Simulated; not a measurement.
# An N vacancy in wurtzite AlN, 95 atoms, charge 0, part 4 of 4

unnamed code, PAW. Earlier steps stand in the parts before.

### Step 5. HSE06 on the same atoms

The input, in.yaml:

```yaml
crystal:
  lattice:
    - [9.341448, 0.000000, 0.000000]
    - [0.000000, 10.786575, 0.000000]
    - [0.000000, 0.000000, 9.967057]
  atoms:
    - { symbol: Al, position: [0.165552, 0.085493, 0.249203] }
    - { symbol: Al, position: [0.167369, 0.083414, 0.748596] }
    - { symbol: Al, position: [0.999435, 0.334268, 0.250219] }
    - { symbol: Al, position: [0.004491, 0.333780, 0.748825] }
    - { symbol: Al, position: [0.499803, 0.084713, 0.250782] }
    - { symbol: Al, position: [0.500683, 0.081234, 0.748778] }
    - { symbol: Al, position: [0.334153, 0.335746, 0.249680] }
    - { symbol: Al, position: [0.336309, 0.329837, 0.752025] }
    - { symbol: Al, position: [0.160904, 0.582548, 0.240578] }
    - { symbol: Al, position: [0.180341, 0.587026, 0.744223] }
    - { symbol: Al, position: [0.998190, 0.834507, 0.247535] }
    - { symbol: Al, position: [0.001590, 0.831477, 0.746686] }
    - { symbol: Al, position: [0.832508, 0.084557, 0.249874] }
    - { symbol: Al, position: [0.836168, 0.080538, 0.749348] }
    - { symbol: Al, position: [0.664422, 0.336115, 0.252185] }
    - { symbol: Al, position: [0.676411, 0.324691, 0.753939] }
    - { symbol: Al, position: [0.502704, 0.584365, 0.244821], spin: 0.25 }
    - { symbol: Al, position: [0.517789, 0.571139, 0.747002] }
    - { symbol: Al, position: [0.331730, 0.838487, 0.241672] }
    - { symbol: Al, position: [0.329158, 0.832130, 0.751687] }
    - { symbol: Al, position: [0.831247, 0.584634, 0.248780] }
    - { symbol: Al, position: [0.843019, 0.580755, 0.748863] }
    - { symbol: Al, position: [0.665256, 0.833313, 0.248781] }
    - { symbol: Al, position: [0.668355, 0.831416, 0.748512] }
    - { symbol: Al, position: [0.998710, 0.168326, 0.499474] }
    - { symbol: Al, position: [0.000584, 0.167042, 0.999228] }
    - { symbol: Al, position: [0.332628, 0.169099, 0.499149] }
    - { symbol: Al, position: [0.334106, 0.166072, 0.000492] }
    - { symbol: Al, position: [0.166413, 0.420487, 0.498938] }
    - { symbol: Al, position: [0.168016, 0.415667, 0.997596] }
    - { symbol: Al, position: [0.996137, 0.668134, 0.495969] }
    - { symbol: Al, position: [0.001347, 0.666847, 0.996084] }
    - { symbol: Al, position: [0.664117, 0.169943, 0.500144] }
    - { symbol: Al, position: [0.668196, 0.165993, 0.001839] }
    - { symbol: Al, position: [0.488956, 0.427630, 0.515984], spin: 0.25 }
    - { symbol: Al, position: [0.502063, 0.414913, 0.995762] }
    - { symbol: Al, position: [0.332137, 0.666545, 0.455650], spin: 0.25 }
    - { symbol: Al, position: [0.334791, 0.667044, 0.995242] }
    - { symbol: Al, position: [0.164038, 0.918264, 0.496829] }
    - { symbol: Al, position: [0.165131, 0.917967, 0.998021] }
    - { symbol: Al, position: [0.830229, 0.418102, 0.499620] }
    - { symbol: Al, position: [0.836043, 0.416326, 0.001230] }
    - { symbol: Al, position: [0.655413, 0.665917, 0.502781], spin: 0.25 }
    - { symbol: Al, position: [0.669405, 0.666954, 0.994917] }
    - { symbol: Al, position: [0.496358, 0.916439, 0.498783] }
    - { symbol: Al, position: [0.502226, 0.917998, 0.998440] }
    - { symbol: Al, position: [0.830432, 0.917399, 0.498502] }
    - { symbol: Al, position: [0.833907, 0.916432, 0.998886] }
    - { symbol: N, position: [0.998935, 0.167925, 0.190221] }
    - { symbol: N, position: [0.001260, 0.166651, 0.690372] }
    - { symbol: N, position: [0.333307, 0.167889, 0.191571] }
    - { symbol: N, position: [0.333899, 0.164482, 0.689815] }
    - { symbol: N, position: [0.166066, 0.415922, 0.187993] }
    - { symbol: N, position: [0.171912, 0.417750, 0.690309] }
    - { symbol: N, position: [0.996776, 0.668552, 0.186274] }
    - { symbol: N, position: [0.007887, 0.665168, 0.686444] }
    - { symbol: N, position: [0.665958, 0.168488, 0.192824] }
    - { symbol: N, position: [0.669863, 0.160655, 0.690437] }
    - { symbol: N, position: [0.499821, 0.417989, 0.186791] }
    - { symbol: N, position: [0.510535, 0.400006, 0.703898] }
    - { symbol: N, position: [0.331146, 0.668530, 0.189141] }
    - { symbol: N, position: [0.413630, 0.598329, 0.596804] }
    - { symbol: N, position: [0.163512, 0.919306, 0.187872] }
    - { symbol: N, position: [0.166366, 0.917275, 0.687734] }
    - { symbol: N, position: [0.832915, 0.417738, 0.192058] }
    - { symbol: N, position: [0.837358, 0.414570, 0.690479] }
    - { symbol: N, position: [0.667451, 0.668383, 0.185020] }
    - { symbol: N, position: [0.679196, 0.665020, 0.693471] }
    - { symbol: N, position: [0.500734, 0.918785, 0.188796] }
    - { symbol: N, position: [0.497705, 0.911738, 0.690076] }
    - { symbol: N, position: [0.831535, 0.917751, 0.190096] }
    - { symbol: N, position: [0.834627, 0.914839, 0.688986] }
    - { symbol: N, position: [0.165502, 0.085418, 0.439797] }
    - { symbol: N, position: [0.167268, 0.083776, 0.939565] }
    - { symbol: N, position: [0.998695, 0.335306, 0.441079] }
    - { symbol: N, position: [0.001604, 0.333095, 0.939710] }
    - { symbol: N, position: [0.498648, 0.083963, 0.441588] }
    - { symbol: N, position: [0.501271, 0.083883, 0.939975] }
    - { symbol: N, position: [0.332899, 0.337221, 0.441065] }
    - { symbol: N, position: [0.333804, 0.331752, 0.941770] }
    - { symbol: N, position: [0.158109, 0.584410, 0.429401] }
    - { symbol: N, position: [0.169236, 0.582772, 0.938417] }
    - { symbol: N, position: [0.997226, 0.834967, 0.438220] }
    - { symbol: N, position: [0.000396, 0.833269, 0.937678] }
    - { symbol: N, position: [0.831184, 0.085198, 0.440489] }
    - { symbol: N, position: [0.834553, 0.082719, 0.940713] }
    - { symbol: N, position: [0.658813, 0.339919, 0.443961] }
    - { symbol: N, position: [0.671652, 0.331488, 0.943920] }
    - { symbol: N, position: [0.501328, 0.583328, 0.936718] }
    - { symbol: N, position: [0.329644, 0.837606, 0.432425] }
    - { symbol: N, position: [0.333995, 0.835419, 0.942695] }
    - { symbol: N, position: [0.826337, 0.585269, 0.440052] }
    - { symbol: N, position: [0.836357, 0.582025, 0.939137] }
    - { symbol: N, position: [0.662310, 0.832398, 0.440464] }
    - { symbol: N, position: [0.667507, 0.833926, 0.938863] }
  symmetry: { detect: false }
kpoints:
  mp_grid: { grid: [1, 1, 1], shift: [0.25, 0.25, 0.25] }
hamiltonian:
  xc: hse06
magnetization:
  spin_polarized: true
scf:
  occupations: { method: fermi_dirac, width: 0.01 }
output:
  forces: true
  eigenvalues: true
  populations: true
  eigenstates: { kpoints: [[0.25, 0.25, 0.25]], e_range: [-6.0, 6.0], localisation: true }
```

The run is started by

```sh
dft run in.yaml --threads 4 --pin off --max-ram 42750MiB --runs-dir r --events-out ev --progress --plain --backend cuda --devices 0, --max-vram 37GiB
```

What it wrote:

```text
Pseudopotentials: kind: paw
Functional definition: HSE06
  parameter a = 0.25
  parameter omega = 0.11/bohr
  exchange = pbe_x - a*pbe_x_sr(omega) + a*exact_x_sr(omega)
  correlation = pbe_c
Crystal: 95 atoms, lattice volume = 1004.303 Å³
Basis set: ecut = 420 eV, 19611 PW (Γ), exchange–correlation on 128×150×144 points (8 copies of the dense FFT grid, shifted against one another)
Bands: 285, of which v1, the nominal top of the filled ones, is band 190 counted from 1 (189 counted from 0)
Symmetry: 1 space group operations
k-points: 1
Non-local potential: Al, projectors of the file, l = 0: 2, l = 1: 2, l = 2: 1
Non-local potential: N, projectors of the file, l = 0: 2, l = 1: 2, l = 2: 1
PAW form: soft (Blöchl's): semilocal exchange-correlation on the pseudo side does not see the compensation charge
PAW frozen core: Al, regenerated for the run's functional, and the local potential with it (the file was generated under x = pbe(κ = 0.804, μ = 0.2195149727645171), c = pbe(β = 0.06672455060314922))
PAW frozen core: N, regenerated for the run's functional, and the local potential with it (the file was generated under x = pbe(κ = 0.804, μ = 0.2195149727645171), c = pbe(β = 0.06672455060314922))
PAW one-centre angular grid: Al, 110 points (default); XC on 64 Gauss nodes
PAW one-centre angular grid: N, 110 points (default); XC on 64 Gauss nodes
Initial density: superposition of atomic densities (chi_scale 0.1, normalization cell, long waves kept (reshape's long-wave potential 0.17 eV rms))
Starting moments: Σ|m| = 1 μB on 4 of 95 sites
Initial wavefunctions: pseudopotential atomic-orbital guess
Functional: x = pbe(κ = 0.804, μ = 0.2195149727645171), c = pbe(β = 0.06672455060314922), warm-up for x = pbe(κ = 0.804, μ = 0.2195149727645171) + 0.25 (exact − pbe) at short range (hse, ω = 0.20786987370883472 Å⁻¹), c = pbe(β = 0.06672455060314922); HSE06 as pw.x's `hse` composes it (authors' and Libxc's form: `xc: wpbeh`)
iter 1 solved again at ethr=6.18e-2 eV; its pass at ethr=1.00e-1 eV (dr2=2.34e2 eV) is discarded
SCF iter   1: F=—  HF=-44038.164400 eV  |F-HF|=—  |Δ(HF+E_count)|=         —  Δρ=6.91e-2 (↑6.91e-2 ↓6.88e-2)  dr2=2.35e2  dr2_m=4.67e-2  M=0.694 μB ∫|m|=0.777 μB  β_m=0.30  ethr=6.18e-2  ⟨swp⟩=2.0  Hψ=3252  notcnv=0
preconditioner: auto → none  [insulator: Δε(μ)=0.034 eV  Ē_g=14.114 eV  σ=0.010 eV  W_gap=0.69  n_scr=206 (ndim 8)  ℏωp=22.8 eV  f_vac=0.000  D(μ)=25.94/eV (n_scr^D=166)]
iter 2 solved again at ethr=5.44e-3 eV; its pass at ethr=6.18e-2 eV (dr2=2.06e1 eV) is discarded
SCF iter   2: F=—  HF=-43973.776673 eV  |F-HF|=—  |Δ(HF+E_count)|=    6.44e1  Δρ=2.23e-2 (↑2.22e-2 ↓2.23e-2)  dr2=1.78e1  dr2_m=5.19e-2  M=1.000 μB ∫|m|=1.066 μB  β_m=0.30  ethr=5.44e-3  ⟨swp⟩=6.0  Hψ=2876  notcnv=0
eigensolver tolerance schedule: the retry pair's looser diagonalisation over-reported the residual by 0.16 of it (diagonalisation noise at 0.18 of the residual, at the tolerance the schedule requests for it); recorded, not acted on — ethr = c·dr2/N_el stays at c = 1.0e-1
SCF iter   3: F=—  HF=-43970.798669 eV  |F-HF|=—  |Δ(HF+E_count)|=    2.98e0  Δρ=1.51e-2 (↑1.49e-2 ↓1.51e-2)  dr2=4.26e0  dr2_m=2.83e-2  M=1.000 μB ∫|m|=1.065 μB  β_m=0.30  ethr=4.69e-3  ⟨swp⟩=5.0  Hψ=1254  notcnv=0
SCF iter   4: F=—  HF=-43970.463865 eV  |F-HF|=—  |Δ(HF+E_count)|=   3.35e-1  Δρ=4.08e-3 (↑3.52e-3 ↓4.08e-3)  dr2=4.10e-1  dr2_m=1.76e-2  M=1.000 μB ∫|m|=1.067 μB  β_m=0.30  ethr=1.12e-3  ⟨swp⟩=12.0  Hψ=1360  notcnv=0  defer=7
SCF iter   5: F=—  HF=-43970.474927 eV  |F-HF|=—  |Δ(HF+E_count)|=   1.11e-2  Δρ=1.46e-3 (↑1.46e-3 ↓1.37e-3)  dr2=2.48e-2  dr2_m=1.02e-2  M=1.000 μB ∫|m|=1.069 μB  β_m=0.30  ethr=1.08e-4  ⟨swp⟩=12.0  Hψ=1761  notcnv=0  defer=14
SCF iter   6: F=—  HF=-43970.487161 eV  |F-HF|=—  |Δ(HF+E_count)|=   1.22e-2  Δρ=9.27e-4 (↑9.27e-4 ↓9.02e-4)  dr2=2.26e-3  dr2_m=6.15e-3  M=1.000 μB ∫|m|=1.074 μB  β_m=0.30  ethr=6.54e-6  ⟨swp⟩=12.0  Hψ=1637  notcnv=0  defer=22
Mixer restart at iter 6: flushing history
spin-set hold released at iteration 6 (site moments contracting): the magnetisation degrees of freedom join the quasi-Newton model from the next iteration; the mixer history was flushed
SCF iter   7: F=—  HF=-43970.495015 eV  |F-HF|=—  |Δ(HF+E_count)|=   7.85e-3  Δρ=7.03e-4 (↑7.03e-4 ↓6.87e-4)  dr2=1.03e-3  dr2_m=3.69e-3  M=1.000 μB ∫|m|=1.080 μB  β_m=0.65  ethr=5.95e-7  ⟨swp⟩=10.5  Hψ=1660  notcnv=0  defer=22
[... 4 lines left out ...]
SCF 1 stopped early in 11 iterations: F = -43970.507554 eV  dr2 = 9.14e-6
Initial density: handed on by an earlier stage of this run
Starting moments: Σ|m| = 1 μB on 4 of 95 sites; this step starts from the density that it was given
Initial wavefunctions: those handed on with the density
Functional: x = pbe(κ = 0.804, μ = 0.2195149727645171) + 0.25 (exact − pbe) at short range (hse, ω = 0.20786987370883472 Å⁻¹), c = pbe(β = 0.06672455060314922); HSE06 as pw.x's `hse` composes it (authors' and Libxc's form: `xc: wpbeh`)
Exchange kernel: α = 0.2500, screened, ω = 0.2079 Å⁻¹, Wigner–Seitz truncation, v(0) = 904.2111 eV·Å³, q-mesh 1×1×1, nearest image of the exchange supercell L = 9.34 Å, pair-density grid 45×54×48, without the augmentation charges, whose exchange is taken in its separable form (sized by the pseudopotential files, 64×75×72 at the most)
Frozen-core exchange: fock
[... 1 line left out ...]
preconditioner: auto → none  [insulator: Δε(μ)=1.447 eV  Ē_g=14.936 eV  σ=0.010 eV  W_gap=1.00  n_scr=206 (ndim 8)  ℏωp=22.8 eV  f_vac=0.000  D(μ)=0.00/eV (n_scr^D=0)]
[... 5 lines left out ...]
SCF 2 stopped early in 6 iterations: F = -43992.341892 eV  dr2 = 6.63e-6
  Residual-converged pass: ⟨swp⟩=4.0  Hψ=1332  notcnv=0  max |occ|·‖R‖ = 6.2e-6 eV (tolerance 6.7e-6 eV)  dr2=6.52e-6  dr2_m=4.68e-6  dr2_onsite=1.21e-6  max |Δocc| = 0.0e0
[... from here the SCF cycle lines were not kept, up to the last twenty ...]
hybrid outer 1: dexx = +1.438e-1 eV, tail = 9.07e-5 eV
SCF iter   1: F=—  HF=-43992.341460 eV  |F-HF|=—  |Δ(HF+E_count)|=         —  Δρ=1.58e-5 (↑1.38e-5 ↓1.58e-5)  dr2=4.73e-6  dr2_m=1.00e-6  M=1.000 μB ∫|m|=1.188 μB  β_m=0.30  ethr=1.20e-7  ⟨swp⟩=19.5  Hψ=1592  notcnv=1
preconditioner: auto → none  [insulator: Δε(μ)=1.575 eV  Ē_g=14.942 eV  σ=0.010 eV  W_gap=1.00  n_scr=206 (ndim 8)  ℏωp=22.8 eV  f_vac=0.000  D(μ)=0.00/eV (n_scr^D=0)]
SCF iter   2: F=—  HF=-43992.341463 eV  |F-HF|=—  |Δ(HF+E_count)|=   2.93e-6  Δρ=1.33e-5 (↑1.25e-5 ↓1.33e-5)  dr2=2.43e-6  dr2_m=8.67e-7  M=1.000 μB ∫|m|=1.189 μB  β_m=0.57  ethr=1.17e-9  ⟨swp⟩=7.0  Hψ=1609  notcnv=0  defer=5
SCF iter   3: F=—  HF=-43992.341465 eV  |F-HF|=—  |Δ(HF+E_count)|=   2.19e-6  Δρ=9.20e-6 (↑8.86e-6 ↓9.20e-6)  dr2=2.56e-6  dr2_m=1.84e-7  M=1.000 μB ∫|m|=1.189 μB  β_m=0.49  ethr=6.34e-10  ⟨swp⟩=7.5  Hψ=1540  notcnv=0  defer=5
SCF iter   4: F=—  HF=-43992.341464 eV  |F-HF|=—  |Δ(HF+E_count)|=   9.91e-7  Δρ=5.22e-6 (↑5.22e-6 ↓4.66e-6)  dr2=2.83e-7  dr2_m=1.48e-7  M=1.000 μB ∫|m|=1.189 μB  β_m=0.75  ethr=6.34e-10  ⟨swp⟩=5.0  Hψ=978  notcnv=0  defer=6
SCF iter   5: F=—  HF=-43992.341464 eV  |F-HF|=—  |Δ(HF+E_count)|=   4.61e-7  Δρ=4.65e-6 (↑3.62e-6 ↓4.65e-6)  dr2=7.62e-7  dr2_m=2.97e-8  M=1.000 μB ∫|m|=1.190 μB  β_m=0.59  ethr=7.30e-11  ⟨swp⟩=9.0  Hψ=2089  notcnv=0  defer=4
SCF iter   6: F=—  HF=-43992.341464 eV  |F-HF|=—  |Δ(HF+E_count)|=   1.70e-7  Δρ=1.96e-6 (↑1.89e-6 ↓1.96e-6)  dr2=1.23e-7  dr2_m=6.49e-9  M=1.000 μB ∫|m|=1.190 μB  β_m=0.63  ethr=7.30e-11  ⟨swp⟩=7.0  Hψ=1157  notcnv=0  defer=8
SCF iter   7: F=—  HF=-43992.341464 eV  |F-HF|=—  |Δ(HF+E_count)|=   2.08e-8  Δρ=5.29e-7 (↑4.69e-7 ↓5.29e-7)  dr2=3.60e-9  dr2_m=1.33e-9  M=1.000 μB ∫|m|=1.190 μB  β_m=0.71  ethr=3.17e-11  ⟨swp⟩=7.5  Hψ=1431  notcnv=0  defer=9
SCF iter   8: F=—  HF=-43992.341464 eV  |F-HF|=—  |Δ(HF+E_count)|=   7.19e-9  Δρ=2.88e-7 (↑2.88e-7 ↓2.73e-7)  dr2=2.54e-9  dr2_m=3.16e-10  M=1.000 μB ∫|m|=1.190 μB  β_m=0.69  ethr=1.18e-12 (applied; sched 1.00e-12)  ⟨swp⟩=11.0  Hψ=1200  notcnv=0
SCF iter   9: F=—  HF=-43992.341464 eV  |F-HF|=—  |Δ(HF+E_count)|=  9.24e-10  Δρ=1.63e-7 (↑1.53e-7 ↓1.63e-7)  dr2=7.23e-10  dr2_m=1.13e-10  M=1.000 μB ∫|m|=1.190 μB  β_m=0.68  ethr=1.18e-12 (applied; sched 1.00e-12)  ⟨swp⟩=14.0  Hψ=997  notcnv=0
SCF iter  10: F=-43992.341464 eV  HF=-43992.341464 eV  |F-HF|=1.46e-11  |Δ(HF+E_count)|=  3.20e-10  Δρ=7.24e-8 (↑7.24e-8 ↓7.14e-8)  dr2=8.37e-11  dr2_m=3.64e-11  M=1.000 μB ∫|m|=1.190 μB  ethr=1.19e-12 (applied; sched 1.00e-12)  ⟨swp⟩=12.5  Hψ=985  notcnv=0
SCF 3 converged in 10 iterations: F = -43992.341464 eV  dr2 = 8.37e-11
  Residual-converged pass: ⟨swp⟩=3.0  Hψ=1159  notcnv=0  max |occ|·‖R‖ = 1.9e-7 eV (tolerance 2.7e-7 eV)  dr2=1.13e-10  dr2_m=3.94e-11  dr2_onsite=7.69e-12  max |Δocc| = 0.0e0
hybrid outer 2: dexx = +3.394e-6 eV, tail = 6.06e-9 eV, Δε = 1.84e-3 eV (about 2.02e-5 eV left of the loop's levels), ΔF = 2.22e-3 eV/Å (tail 9.38e-5)
NSCF: frozen V_eff on 1 k-points
this state was not tested for a lower state beside it, because the functional holds exact exchange (a hybrid, or Hartree-Fock), whose exchange loop this test does not read (fock_operator); the stability check (scf.self_checks: high) cannot read this state: a pseudopotential is PAW: the check reads norm-conserving sets alone
hybrid SCF converged: 2 outer / 16 inner (+11 warm-up), last move |dexx| = 3.39e-6 eV, tail = 6.06e-9 eV
Magnetization: 1.0000 μB (190.0000 up, 189.0000 down)
Absolute magnetization: 1.1979 μB (∫|ρ↑−ρ↓|, with the PAW one-centre terms)
Spin contamination: 0.0121 ħ² per cell (⟨S²⟩ above its minimum at these occupations)
Per-site moments (μB) at R_I (Å): [(2.4622676757704377e-5, 0.7781636213565613), (0.0014360716708806745, 0.774785762626074), (2.246522958824394e-5, 0.7790008967073805), (-6.81251470393545e-5, 0.7755825932983138), (2.130962005028988e-5, 0.7782357244756238), (0.00043295731853444934, 0.7793576407715707), (1.5381463996703158e-5, 0.7799287835387337), (0.000114914398551315, 0.7663846950803515), (-7.81723 [...]
Free energy (F): -43992.341464 eV
Harris-Foulkes:  -43992.341464 eV  (|F-HF|=1.46e-11)
Internal energy: -43992.341464 eV  (E = F + TS)
E sigma→0 (E₀):  -43992.341464 eV
Fermi energy:    9.543201 eV
--- Per-component energies (eV) ---
  E_band       = 173.798803
  E_kinetic    = 7536.989520
  E_local      = -10756.859995  (includes V_loc(G=0)·N_el)
  E_nonlocal   = 2558.394904
  E_hartree    = 3788.759095
  E_xc         = -3913.606429
  E_vxc        = -4108.535749  (∫ρ·V_xc dr)
  E_exx        = -844.802672  (= α·E_x^exact, valence–valence)
  E_paw        = -28522.577407  (= ΣΔE_a)
  E_vpaw       = -944.108465  (= ΣTr[D̂ρ^β])
  E_aug_tail   = 0.004524  (compensation charges beyond the density's cutoff)
  E_ewald      = -13835.449387
  E_core_change = -3.193601  (= ΣΔE_core)
  E_smearing   = -0.000000  (= −TS)
  E_closure    = -0.000016  (closes the sum)
  Σ components = -43992.341464   (vs F -43992.341464, Δ=-7.28e-12)
--- Forces (eV/Å), atoms counted from 1 ---
  atom   1  Al    -0.00354875     0.00463544     0.00521834
  atom   2  Al    -0.00059174     0.00458255    -0.00524403
[... 7 atoms left out ...]
  atom  10  Al    -0.16654809    -0.09755898     0.03468104
[... 5 atoms left out ...]
  atom  16  Al    -0.07560746     0.03191882    -0.01003972
  atom  17  Al     0.03957017    -0.00072094    -0.09261162
  atom  18  Al     0.02323874    -0.07030616    -0.15875766
[... 1 atom left out ...]
  atom  20  Al    -0.02904299     0.22687651     0.08358662
[... 14 atoms left out ...]
  atom  35  Al    -0.08674734    -0.09368611     0.09344333
[... 1 atom left out ...]
  atom  37  Al     0.03564327    -0.07824595     0.13914226
[... 5 atoms left out ...]
  atom  43  Al     0.12467194     0.11758788     0.00427295
[... 15 atoms left out ...]
  atom  59  N      0.00032796     0.00088249    -0.00030278
  atom  60  N      0.02809007     0.02657542    -0.02801114
  atom  61  N     -0.00394030     0.00416617    -0.00702278
[... 5 atoms left out ...]
  atom  67  N     -0.00062699    -0.00341864    -0.01996698
  atom  68  N     -0.02373824    -0.02787020    -0.02268993
[... 27 atoms left out ...]
  max |Σ_I F_I| component: 3.21e-4 eV/Å
--- Band table (eV) ---
  k-point 0 ↑: bands = [... 177 lower levels ..., "5.4230", "5.4703", "5.4998", "5.5402", "5.5667", "5.6900", "5.7434", "5.8013", "5.9260", "5.9762", "6.3749", "7.5446", "8.7550", "11.2697", "11.8570", "12.1332", "12.3414", "12.5834", "12.7539", "12.8677", "12.9497", "13.0287", "13.0909", "13.1518", ... 84 higher levels ...]
  k-point 0 ↓: bands = [... 177 lower levels ..., "5.4299", "5.4781", "5.5092", "5.5503", "5.5759", "5.7015", "5.7585", "5.8114", "5.9319", "6.0524", "6.4643", "7.9635", "10.3314", "11.3934", "11.9449", "12.3416", "12.4737", "12.6732", "12.7883", "12.9044", "12.9706", "13.0595", "13.1235", "13.1732", ... 84 higher levels ...]
--- Löwdin populations: 95 sites ---
  site symbol       q [e]    m [muB]
     0     Al      1.8674     0.0000
     1     Al      1.8701     0.0059
[... 14 atoms left out ...]
    16     Al      2.2162     0.0750
[... 17 atoms left out ...]
    34     Al      1.9751    -0.0044
[... 1 atom left out ...]
    36     Al      2.0002     0.0353
[... 5 atoms left out ...]
    42     Al      2.0043    -0.0105
[... 15 atoms left out ...]
    58      N      6.0572     0.0037
    59      N      6.0807     0.0051
    60      N      6.0389     0.0193
[... 5 atoms left out ...]
    66      N      6.0609     0.0094
    67      N      6.0667     0.0038
[... 27 atoms left out ...]
  spilling = 0.008942 (of n_electrons = 379.000000)
```

Run time: 67 s. Hardware: 1 × NVIDIA H100 80GB HBM3 with 4 threads of AMD EPYC 7R13, shared host; peak host memory 3.1 GiB.

Top filled level 8.755 eV, lowest empty level 10.331 eV: 1.58 eV apart at the single k point (¼, ¼, ¼).

Frontier states and how far they spread:

| level (eV) | spin | filling | atoms sharing it | main element | its share | largest atom |
| --- | --- | --- | --- | --- | --- | --- |
| 0.00 | up | 1.00 | 10.5 | Al | 0.56 | Al20 (0.18) |
| 1.58 | down | 0.00 | 11.3 | Al | 0.60 | Al20 (0.19) |

Where the spin sits (Löwdin, μB): Al20 +0.29, N62 +0.20, Al10 +0.15, Al17 +0.07, N91 +0.05, Al37 +0.04.

### Step 6. Results

The summary covers parts 1 to 4.

```
                   level        time  top filled to lowest empty (eV)  moment (μB)
      PBEsol, relaxation  14 s (GPU)                             0.71         1.00
                   HSE06  48 s (GPU)                             1.67         1.00
HSE06, at the band's top  67 s (GPU)                             1.58         1.00
```

```
                   quantity                             value
                 relaxation  8 recorded steps, 1.25 eV gained
              largest shift                     0.12 Å (Al43)
barrier forwards, backwards                     3.43, 3.43 eV
                       jump                       N by 3.21 Å
            band iterations                                21
    top less start by HSE06                           3.77 eV
       largest local moment                    +0.29 μB on Al
```

Relaxation gains 1.25 eV, with shifts up to 0.12 Å (Al43). The PBEsol barrier is 3.43 eV forwards and 3.43 eV back, about 133 times kT at 300 K. The cell's size and k points aren't converged for it. The top is a first-order saddle. On the same two geometries HSE06 gives 3.77 eV. At the same k points, PBEsol gives a spacing 0.96 eV smaller than the 1.67 eV of HSE06. In a defect cell this spacing can involve defect levels, so it need not be the gap.
